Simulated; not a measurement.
# LiBH4: the cost of one run

Program: an electronic-structure code. Level of theory: DFT PBE+D3(BJ), scalar-relativistic, plane waves, PAW. These are calculated values, not measurements.

The COD cell was measured well above room temperature, so it is larger than a cold one.

### Step 1. The system as given

Symmetry: P6_3mc, No. 186, hexagonal system. The conventional cell has a = 4.323 Å, b = 4.323 Å, c = 7.037 Å, α = 90.00°, β = 90.00°, γ = 120.00°. Around Li (site symmetry 3m) lie 9 H at 2.35 to 2.57 Å and 3 B at 2.55 Å. Around B (site symmetry 3m) lie 4 H at 1.05 to 1.11 Å. H (site symmetry 3m) has 1 B at 1.11 Å as nearest neighbours. H (site symmetry m) is surrounded by 1 B at 1.05 Å.

Structure file:

```
CELL_PARAMETERS angstrom
4.32280 0.00000 0.00000
-2.16140 3.74365 0.00000
0.00000 0.00000 7.03680
ATOMIC_POSITIONS crystal
Li 0.33333 0.66667 0.00000
Li 0.66667 0.33333 0.50000
B 0.33333 0.66667 0.57300
B 0.66667 0.33333 0.07300
H 0.33333 0.66667 0.41500
H 0.66667 0.33333 0.91500
H 0.20250 0.40500 0.62600
H 0.79750 0.20250 0.12600
H 0.59500 0.79750 0.62600
H 0.79750 0.59500 0.12600
H 0.20250 0.79750 0.62600
H 0.40500 0.20250 0.12600
```

Source of the structure: the Crystallography Open Database.

(A quick probe on a coarse mesh, which set the mesh and smearing, is not shown.)

### Step 3. Rough relaxation on the coarse mesh

input.yaml reads:

```yaml
crystal:
  lattice:
    - [4.3228, 0.0, 0.0]
    - [-2.1614, 3.7436546155, 0.0]
    - [0.0, 0.0, 7.0368]
  atoms:
    - { symbol: Li, position: [0.3333333333, 0.6666666667, 0.0] }
    - { symbol: Li, position: [0.6666666667, 0.3333333333, 0.5] }
    - { symbol: B, position: [0.3333333333, 0.6666666667, 0.573] }
    - { symbol: B, position: [0.6666666667, 0.3333333333, 0.073] }
    - { symbol: H, position: [0.3333333333, 0.6666666667, 0.415] }
    - { symbol: H, position: [0.6666666667, 0.3333333333, 0.915] }
    - { symbol: H, position: [0.2025, 0.405, 0.626] }
    - { symbol: H, position: [0.7975, 0.2025, 0.126] }
    - { symbol: H, position: [0.595, 0.7975, 0.626] }
    - { symbol: H, position: [0.7975, 0.595, 0.126] }
    - { symbol: H, position: [0.2025, 0.7975, 0.626] }
    - { symbol: H, position: [0.405, 0.2025, 0.126] }
basis:
  ecutwfc: 420
kpoints:
  mp_grid: { grid: [6, 6, 4] }
hamiltonian:
  xc: pbe
  dispersion: d3bj
scf:
  occupations: { method: gaussian, width: 0.1 }
output:
  forces: true
  stress: true
  eigenvalues: true
relax:
  adjacent_minimum: "off"
  f_tol: 0.05
  max_steps: 70
  cell: { stress_tol: 0.5 }
```

Launch:

```sh
dft run input.yaml --threads 2 --pin off --max-ram 5120MiB --backend cpu --events-out ev --progress --plain --runs-dir out
```

What time and memory should one allow on 2 threads of Arm Neoverse V2, shared host?

About 26 s, with a peak of 0.35 GiB.
